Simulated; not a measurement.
# Si5C: from a guess to a relaxed structure, part 2 of 2

The task: take a trial cell of Si5C to zero force and stress.

DFT PBE, scalar-relativistic, plane waves, PAW.

## 4. Relaxation on the finer mesh

input.yaml

```yaml
crystal:
  lattice:
    - [0.0, 3.50321824, 3.50321824]
    - [3.50321824, 0.0, 3.50321824]
    - [3.50321824, 3.50321824, 0.0]
  atoms:
    - { symbol: Si, position: [0.125, 0.625, 0.625] }
    - { symbol: Si, position: [0.625, 0.625, 0.625] }
    - { symbol: Si, position: [0.625, 0.125, 0.625] }
    - { symbol: Si, position: [0.625, 0.625, 0.125] }
    - { symbol: Si, position: [0.25, 0.25, 0.25] }
    - { symbol: C, position: [0.0, 0.0, 0.0] }
basis:
  ecutwfc: 420
kpoints:
  mp_grid: { grid: [10, 10, 10] }
hamiltonian:
  xc: pbe
scf:
  occupations: { method: gaussian, width: 0.1 }
output:
  forces: true
  stress: true
  eigenvalues: true
relax:
  adjacent_minimum: "off"
  f_tol: 0.01
  max_steps: 80
  cell: { stress_tol: 0.05 }
```

The run is started by

```
$ dft run input.yaml --threads 1 --pin off --max-ram 2560MiB --backend cpu --events-out ev --progress --plain --runs-dir out
```

Log:

```text
Warning: RAYON_NUM_THREADS=1 ignored (pool sized by the plan → 1); use --threads N
Engine: dft, x86_64-unknown-linux-gnu
Pseudopotentials: kind: paw
Pseudopotential: Si, paw, valence charge 4, recommended cutoff 420 eV (normal), Si.paw
Pseudopotential: C, paw, valence charge 4, recommended cutoff 420 eV (normal), C.paw
Functional definition: PBE
  parameter kappa = 0.804
  parameter beta = 0.06672455060314922
  exchange = pbe_x(kappa = kappa, mu = beta*pi^2/3)
  correlation = pbe_c(beta = beta)
Crystal: 6 atoms, lattice volume = 85.987 Å³
Basis set: ecut = 420 eV, 1687 PW (Γ), exchange–correlation on 72×72×72 points (8 copies of the dense FFT grid, shifted against one another)
Bands: 18, of which v1, the nominal top of the filled ones, is band 12 counted from 1 (11 counted from 0)
Symmetry: 24 space group operations
Space group: F-43m (ITA 216), of the structure as read, at distance tolerance 4.4e-5 Å
k-points: 47 of 1000 (time reversal used)
Non-local potential: Si, projectors of the file, l = 0: 2, l = 1: 2, l = 2: 2
Non-local potential: C, projectors of the file, l = 0: 2, l = 1: 2, l = 2: 1
PAW form: soft (Blöchl's): semilocal exchange-correlation on the pseudo side does not see the compensation charge
PAW one-centre angular grid: Si, 110 points (default); XC on 64 Gauss nodes
PAW one-centre angular grid: C, 110 points (default); XC on 64 Gauss nodes
Initial density: superposition of atomic densities (neutral atoms: chi_scale 0, normalization atom), corrected by the library's trained network
Initial wavefunctions: pseudopotential atomic-orbital guess
Functional: x = pbe(κ = 0.804, μ = 0.2195149727645171), c = pbe(β = 0.06672455060314922)
SCF iter   1: F=—  HF=-3421.621964 eV  |F-HF|=—  |Δ(HF+E_count)|=         —  Δρ=2.89e-3  dr2=8.84e-3  ethr=1.77e-3  ⟨swp⟩=6.1  Hψ=4989  notcnv=0
preconditioner: auto → Kerker (q_TF=auto, 2.206 Å⁻¹)  [metal: Δε(μ)=0.017 eV  Ē_g=7.525 eV  σ=0.100 eV  W_gap=0.10  n_scr=14 (ndim 8)  ℏωp=19.6 eV  f_vac=0.000  D(μ)=3.50/eV (n_scr^D=26)]
SCF iter   2: F=—  HF=-3421.622003 eV  |F-HF|=—  |Δ(HF+E_count)|=   3.90e-5  Δρ=1.74e-3  dr2=3.30e-3  ethr=3.69e-5  ⟨swp⟩=1.3  Hψ=1267  notcnv=0
SCF iter   3: F=—  HF=-3421.621662 eV  |F-HF|=—  |Δ(HF+E_count)|=   3.42e-4  Δρ=1.77e-4  dr2=5.26e-5  ethr=1.38e-5  ⟨swp⟩=2.7  Hψ=1342  notcnv=0
SCF iter   4: F=—  HF=-3421.621646 eV  |F-HF|=—  |Δ(HF+E_count)|=   1.54e-5  Δρ=7.37e-5  dr2=8.33e-6  ethr=2.19e-7  ⟨swp⟩=1.4  Hψ=919  notcnv=0
SCF iter   5: F=—  HF=-3421.621645 eV  |F-HF|=—  |Δ(HF+E_count)|=   1.59e-6  Δρ=1.07e-5  dr2=1.14e-7  ethr=3.47e-8  ⟨swp⟩=2.2  Hψ=1350  notcnv=0
SCF iter   6: F=-3421.621644 eV  HF=-3421.621644 eV  |F-HF|=7.52e-10  |Δ(HF+E_count)|=   1.57e-8  Δρ=1.72e-6  dr2=2.67e-9  ethr=4.17e-10  ⟨swp⟩=7.1  Hψ=4117  notcnv=0
SCF 1 converged in 6 iterations: F = -3421.621644 eV  dr2 = 2.67e-9
relax step   1: F+E_penalty+E_count = -3421.62164450 eV  Δ(F+E_penalty+E_count) = +0.000e0 eV  max|allowed force component| = 8.736e-2 eV/Å  Δτ_max = 0.0000 Å  P = +0.187 GPa  Ω = 85.987 Å³  (6 SCF iters, dr2 threshold 1.00e-7 eV, accepted)
Crystal: 6 atoms, lattice volume = 86.106 Å³
Initial density: handed on by an earlier stage of this run
Initial wavefunctions: those handed on with the density
iter 1 solved again at ethr=1.56e-6 eV; its pass at ethr=3.10e-3 eV (dr2=3.74e-4 eV) is discarded
SCF iter   1: F=—  HF=-3421.623060 eV  |F-HF|=—  |Δ(HF+E_count)|=         —  Δρ=3.95e-4  dr2=4.14e-4  ethr=1.56e-6  ⟨swp⟩=2.0  Hψ=5125  notcnv=0
preconditioner: auto → Kerker (q_TF=auto, 2.205 Å⁻¹)  [metal: Δε(μ)=0.009 eV  Ē_g=7.518 eV  σ=0.100 eV  W_gap=0.05  n_scr=14 (ndim 8)  ℏωp=19.6 eV  f_vac=0.000  D(μ)=3.53/eV (n_scr^D=26)]
SCF iter   2: F=—  HF=-3421.622962 eV  |F-HF|=—  |Δ(HF+E_count)|=   9.77e-5  Δρ=1.99e-4  dr2=1.04e-4  ethr=1.56e-6  ⟨swp⟩=1.2  Hψ=908  notcnv=0
iter 3 did not close the SCF: its close was put off for the readings that it lacked (scf_convergence_deferred on its scf_iter line)
SCF iter   3: F=-3421.622930 eV  HF=-3421.622930 eV  |F-HF|=1.43e-7  |Δ(HF+E_count)|=   3.23e-5  Δρ=2.47e-5  dr2=4.67e-7  ethr=4.34e-7  ⟨swp⟩=2.4  Hψ=1328  notcnv=0
iter 4 did not close the SCF: its close was put off for the readings that it lacked (scf_convergence_deferred on its scf_iter line)
SCF iter   4: F=-3421.622930 eV  HF=-3421.622930 eV  |F-HF|=4.53e-8  |Δ(HF+E_count)|=   1.70e-8  Δρ=4.95e-6  dr2=5.54e-8  ethr=1.95e-9  ⟨swp⟩=2.1  Hψ=1394  notcnv=0
iter 5 did not close the SCF: its close was put off for the readings that it lacked (scf_convergence_deferred on its scf_iter line)
SCF iter   5: F=-3421.622930 eV  HF=-3421.622930 eV  |F-HF|=2.12e-10  |Δ(HF+E_count)|=   1.52e-8  Δρ=5.40e-7  dr2=3.68e-10  ethr=2.31e-10  ⟨swp⟩=2.4  Hψ=1342  notcnv=0
SCF iter   6: F=-3421.622930 eV  HF=-3421.622930 eV  |F-HF|=0.00e0  |Δ(HF+E_count)|=  2.82e-11  Δρ=8.14e-8  dr2=4.51e-12  ethr=1.53e-12  ⟨swp⟩=1.0  Hψ=2454  notcnv=0
SCF 2 converged in 6 iterations: F = -3421.622930 eV  dr2 = 4.51e-12
relax step   2: F+E_penalty+E_count = -3421.62292977 eV  Δ(F+E_penalty+E_count) = -1.285e-3 eV  max|allowed force component| = 3.903e-2 eV/Å  Δτ_max = 0.0029 Å  P = +0.053 GPa  Ω = 86.106 Å³  energy of the carried Pulay correction = -5.530e-5 eV  (6 SCF iters, dr2 threshold 4.77e-7 eV, accepted)
Crystal: 6 atoms, lattice volume = 86.146 Å³
iter 1 solved again at ethr=9.40e-7 eV; its pass at ethr=3.10e-3 eV (dr2=2.26e-4 eV) is discarded
SCF iter   1: F=—  HF=-3421.623314 eV  |F-HF|=—  |Δ(HF+E_count)|=         —  Δρ=3.09e-4  dr2=2.51e-4  ethr=9.40e-7  ⟨swp⟩=2.1  Hψ=5160  notcnv=0
preconditioner: auto → Kerker (q_TF=auto, 2.205 Å⁻¹)  [metal: Δε(μ)=0.001 eV  Ē_g=7.517 eV  σ=0.100 eV  W_gap=0.00  n_scr=14 (ndim 8)  ℏωp=19.6 eV  f_vac=0.000  D(μ)=3.55/eV (n_scr^D=26)]
SCF iter   2: F=—  HF=-3421.623260 eV  |F-HF|=—  |Δ(HF+E_count)|=   5.45e-5  Δρ=1.58e-4  dr2=6.46e-5  ethr=9.40e-7  ⟨swp⟩=1.5  Hψ=997  notcnv=0
SCF iter   3: F=—  HF=-3421.623234 eV  |F-HF|=—  |Δ(HF+E_count)|=   2.55e-5  Δρ=1.82e-5  dr2=1.79e-7  ethr=2.69e-7  ⟨swp⟩=2.3  Hψ=1314  notcnv=0
iter 4 did not close the SCF: its close was put off for the readings that it lacked (scf_convergence_deferred on its scf_iter line)
SCF iter   4: F=-3421.623234 eV  HF=-3421.623234 eV  |F-HF|=4.68e-9  |Δ(HF+E_count)|=   5.68e-8  Δρ=2.11e-6  dr2=6.62e-9  ethr=7.47e-10  ⟨swp⟩=2.3  Hψ=1424  notcnv=0
iter 5 did not close the SCF: its close was put off for the readings that it lacked (scf_convergence_deferred on its scf_iter line)
SCF iter   5: F=-3421.623234 eV  HF=-3421.623234 eV  |F-HF|=4.55e-12  |Δ(HF+E_count)|=   1.54e-9  Δρ=2.47e-7  dr2=4.04e-11  ethr=2.76e-11  ⟨swp⟩=2.3  Hψ=1316  notcnv=0
SCF iter   6: F=-3421.623234 eV  HF=-3421.623234 eV  |F-HF|=0.00e0  |Δ(HF+E_count)|=  1.00e-11  Δρ=4.51e-8  dr2=1.35e-12  ethr=1.00e-12  ⟨swp⟩=1.0  Hψ=1892  notcnv=0
SCF 3 converged in 6 iterations: F = -3421.623234 eV  dr2 = 1.35e-12
relax step   3: F+E_penalty+E_count = -3421.62323432 eV  Δ(F+E_penalty+E_count) = -3.045e-4 eV  max|allowed force component| = 6.911e-5 eV/Å  Δτ_max = 0.0023 Å  P = +0.009 GPa  Ω = 86.146 Å³  energy of the carried Pulay correction = -7.393e-5 eV  (6 SCF iters, dr2 threshold 9.52e-8 eV, accepted)
Initial wavefunctions: pseudopotential atomic-orbital guess (no wavefunctions were taken with the density)
iter 1 solved again at ethr=3.83e-7 eV; its pass at ethr=3.10e-3 eV (dr2=9.19e-5 eV) is discarded
SCF iter   1: F=—  HF=-3421.623309 eV  |F-HF|=—  |Δ(HF+E_count)|=         —  Δρ=3.17e-6  dr2=4.29e-9  ethr=3.83e-7  ⟨swp⟩=3.0  Hψ=7195  notcnv=0
eigensolver tolerance schedule: the retry pair's looser diagonalisation over-reported the residual by 21405.19 of it (diagonalisation noise at an unbounded share of the residual, at the tolerance the schedule requests for it); recorded, not acted on — ethr = c·dr2/N_el stays at c = 1.0e-1
preconditioner: auto → Kerker (q_TF=auto, 2.205 Å⁻¹)  [metal: Δε(μ)=0.002 eV  Ē_g=7.517 eV  σ=0.100 eV  W_gap=0.01  n_scr=14 (ndim 8)  ℏωp=19.6 eV  f_vac=0.000  D(μ)=3.55/eV (n_scr^D=26)]
SCF iter   2: F=—  HF=-3421.623305 eV  |F-HF|=—  |Δ(HF+E_count)|=   4.41e-6  Δρ=1.62e-6  dr2=7.28e-10  ethr=1.79e-11  ⟨swp⟩=2.7  Hψ=1619  notcnv=0
iter 3 did not close the SCF: its close was put off for the readings that it lacked (scf_convergence_deferred on its scf_iter line)
SCF iter   3: F=-3421.623305 eV  HF=-3421.623305 eV  |F-HF|=3.18e-11  |Δ(HF+E_count)|=   1.29e-9  Δρ=2.30e-7  dr2=7.41e-12  ethr=3.03e-12  ⟨swp⟩=2.1  Hψ=1347  notcnv=0
iter 4 did not close the SCF: its close was put off for the readings that it lacked (scf_convergence_deferred on its scf_iter line)
SCF iter   4: F=-3421.623305 eV  HF=-3421.623305 eV  |F-HF|=2.27e-12  |Δ(HF+E_count)|=  3.32e-11  Δρ=6.08e-8  dr2=1.38e-12  ethr=1.00e-12  ⟨swp⟩=1.0  Hψ=846  notcnv=0
iter 5 did not close the SCF: its close was put off for the readings that it lacked (scf_convergence_deferred on its scf_iter line)
SCF iter   5: F=-3421.623305 eV  HF=-3421.623305 eV  |F-HF|=1.36e-12  |Δ(HF+E_count)|=  2.73e-12  Δρ=3.99e-9  dr2=1.15e-14  ethr=1.00e-12  ⟨swp⟩=1.0  Hψ=846  notcnv=0
iter 6 did not close the SCF: its close was put off for the readings that it lacked (scf_convergence_deferred on its scf_iter line)
SCF iter   6: F=-3421.623305 eV  HF=-3421.623305 eV  |F-HF|=4.55e-13  |Δ(HF+E_count)|=  1.82e-12  Δρ=9.31e-10  dr2=7.96e-16  ethr=1.00e-12  ⟨swp⟩=1.0  Hψ=846  notcnv=0
SCF iter   7: F=-3421.623305 eV  HF=-3421.623305 eV  |F-HF|=9.09e-13  |Δ(HF+E_count)|=  4.55e-13  Δρ=1.84e-10  dr2=4.19e-17  ethr=1.00e-12  ⟨swp⟩=1.0  Hψ=1880  notcnv=0
SCF 4 converged in 7 iterations: F = -3421.623305 eV  dr2 = 4.19e-17
relax step   4: F+E_penalty+E_count = -3421.62330469 eV  Δ(F+E_penalty+E_count) = -7.037e-5 eV  max|allowed force component| = 6.697e-5 eV/Å  Δτ_max = 0.0000 Å  P = +0.010 GPa  Ω = 86.146 Å³  stress off target by 9.77e-3 GPa  SCF on the basis re-selected at this cell (its energy is not comparable with the rows above)  (7 SCF iters)
basis re-selected at this cell: Δ(F+E_penalty+E_count) = -7.037e-5 eV, ΔP = +0.001 GPa vs the last step (what re-selecting the basis moved, of the pressure what is left beyond the Pulay correction that the steps carried, after the strain that the cell walked since its last selection, with what the two solves' SCF thresholds leave and, on support functions, any second-order correction that the steps lacked; it is no measure of the basis error at this ecutwfc). This SCF's stress stands 9.77e-3 GPa from its target on what of the cell is left free (relax.cell.stress_tol is 5.00e-2 GPa) and its largest allowed force component is 6.70e-5 eV/Å (relax.f_tol is 1.00e-2 eV/Å): within both
SCF converged after 7 iterations
Free energy (F): -3421.623305 eV
Harris-Foulkes:  -3421.623305 eV  (|F-HF|=9.09e-13)
Internal energy: -3421.605550 eV  (E = F + TS)
E sigma→0 (E₀):  -3421.614427 eV
Entropy (-TS):   -0.017755 eV (-2.959 meV/atom)
Fermi energy:    9.289539 eV
--- Per-component energies (eV) ---
  E_band       = 89.681550
  E_kinetic    = 279.058515
  E_local      = -86.208652  (includes V_loc(G=0)·N_el)
  E_nonlocal   = 156.516519
  E_hartree    = 23.485503
  E_xc         = -324.092172
  E_vxc        = -293.156599  (∫ρ·V_xc dr)
  E_paw        = -2657.917965  (= ΣΔE_a)
  E_vpaw       = -13.499277  (= ΣTr[D̂ρ^β])
  E_aug_tail   = 0.000037  (compensation charges beyond the density's cutoff)
  E_ewald      = -812.447335
  E_smearing   = -0.017755  (= −TS)
  E_closure    = 0.000000  (closes the sum)
  Σ components = -3421.623305   (vs F -3421.623305, Δ=0.00e0)
--- Forces (eV/Å), atoms counted from 1 ---
  atom   1  Si     0.00006697    -0.00006697    -0.00006697
  atom   2  Si     0.00006697     0.00006697     0.00006697
  atom   3  Si    -0.00006697     0.00006697    -0.00006697
  atom   4  Si    -0.00006697    -0.00006697     0.00006697
  atom   5  Si     0.00000000     0.00000000     0.00000000
  atom   6  C      0.00000000     0.00000000     0.00000000
  max |Σ_I F_I| component: 7.08e-18 eV/Å
--- Stress (GPa, compression-positive) ---
        0.009771      -0.000000      -0.000000
       -0.000000       0.009771       0.000000
       -0.000000       0.000000       0.009771
  P = ⅓ Tr σ = 0.0098 GPa (0.098 kbar)
--- Band table (eV; the first three rows and the last of 47) ---
  k-point 0: bands = ["-4.9325", "1.0024", "1.9598", "4.2520", "4.2520", "4.2520", "4.2688", "4.2688", "4.2688", "4.3868", "7.2821", "7.2821", "7.2821", "7.4862", "7.4862", "13.2453", "13.2453", "13.2453"]
  k-point 1: bands = ["-4.8500", "0.8307", "1.6529", "3.4191", "3.7997", "3.7997", "4.3499", "4.8047", "4.8047", "5.6655", "6.5265", "6.5265", "7.6571", "8.4439", "8.4439", "12.6645", "13.1642", "13.1642"]
  k-point 2: bands = ["-4.6041", "0.1577", "1.1950", "2.9780", "3.4704", "3.4704", "4.6117", "5.0825", "5.0825", "6.2518", "6.2518", "7.2839", "8.5945", "9.5965", "9.5965", "11.4678", "12.8049", "12.8049"]
  k-point 46: bands = ["-2.1281", "-2.0303", "-0.9662", "-0.2694", "3.0647", "3.8533", "5.0250", "5.4456", "8.5884", "9.2554", "9.4586", "9.6208", "9.6457", "9.9422", "10.3567", "11.2659", "12.1684", "13.2312"]
--- Relaxed structure (3 steps of the walk, 3 accepted, 1 SCFs on fresh bases) ---
  F+E_penalty+E_count = -3421.62330469 eV   max|allowed force component| = 6.697e-5 eV/Å   (the final SCF, on the basis selected at the relaxed cell)
  cell:  # Å, volume = 86.1458 Å³
    - [-3.3119918213821335e-34, 3.505376610911208, 3.505376610911208]
    - [3.505376610911208, 4.840603431250812e-34, 3.505376610911208]
    - [3.505376610911208, 3.505376610911208, 2.0381488131582375e-34]
  atoms:
    - { symbol: Si, position: [0.12371688060330432, 0.6254277064655651, 0.6254277064655651] }
    - { symbol: Si, position: [0.6254277064655651, 0.6254277064655651, 0.6254277064655651] }
    - { symbol: Si, position: [0.6254277064655651, 0.12371688060330432, 0.6254277064655651] }
    - { symbol: Si, position: [0.6254277064655651, 0.6254277064655651, 0.12371688060330432] }
    - { symbol: Si, position: [0.25, 0.25, 0.25] }
    - { symbol: C, position: [-6.3645966130921935e-34, -2.0632498428749016e-20, 2.063249842875022e-20] }
```

Run time: 9.1 s. Hardware: 1 thread of AMD EPYC 9B45 (Zen 5), shared host; peak memory 0.41 GiB.

Relaxation path:

| step | energy from step 1 (eV/cell) | largest force component (eV/Å) | pressure (GPa) | volume (Å³) |
| --- | --- | --- | --- | --- |
| 1 | 0.0000 | 0.0874 | 0.19 | 85.99 |
| 2 | -0.0013 | 0.0390 | 0.05 | 86.11 |
| 3 | -0.0016 | 0.0001 | 0.01 | 86.15 |
| 4 | -0.0017 | 0.0001 | 0.01 | 86.15 |

Step 1 is the start. Step 4 repeats the geometry before it on a plane-wave basis chosen anew for that cell, so its energy need not be comparable with the rows above.

Lengths and angles in the start's conventional setting:

|  | before | after | change |
| --- | --- | --- | --- |
| a (Å) | 7.006 | 7.011 | +0.1 % |
| b (Å) | 7.006 | 7.011 | +0.1 % |
| c (Å) | 7.006 | 7.011 | +0.1 % |
| volume (Å³/atom) | 14.33 | 14.36 | +0.2 % |
| shortest distance (Å) | 2.477 | 2.470 | -0.3 % |
| space group (0.01 Å) | F-43m | F-43m | same |

The run keeps the 24 symmetry operations of the start, so it could not have lowered the symmetry.

## 5. Results

What follows sums up all 2 parts.

```
                              quantity                                                                      value
symmetry at the end (tolerance 0.05 Å)                                                space group F-43m (No. 216)
                     conventional cell  a = 7.011 Å, b = 7.011 Å, c = 7.011 Å, α = 90.00°, β = 90.00°, γ = 90.00°
                                volume                                                              14.36 Å³/atom
              energy over the elements                                                              +1.40 eV/atom
                       gap on the mesh                                                               none (metal)
```

**Reading.** The space group F-43m (No. 216) is kept, at nearly the size of the first guess. The formation energy is positive, so the separate elements lie lower. No finished test with a distortion of lower symmetry is shown, so the end may be a saddle point. Other magnetic orders were not searched.
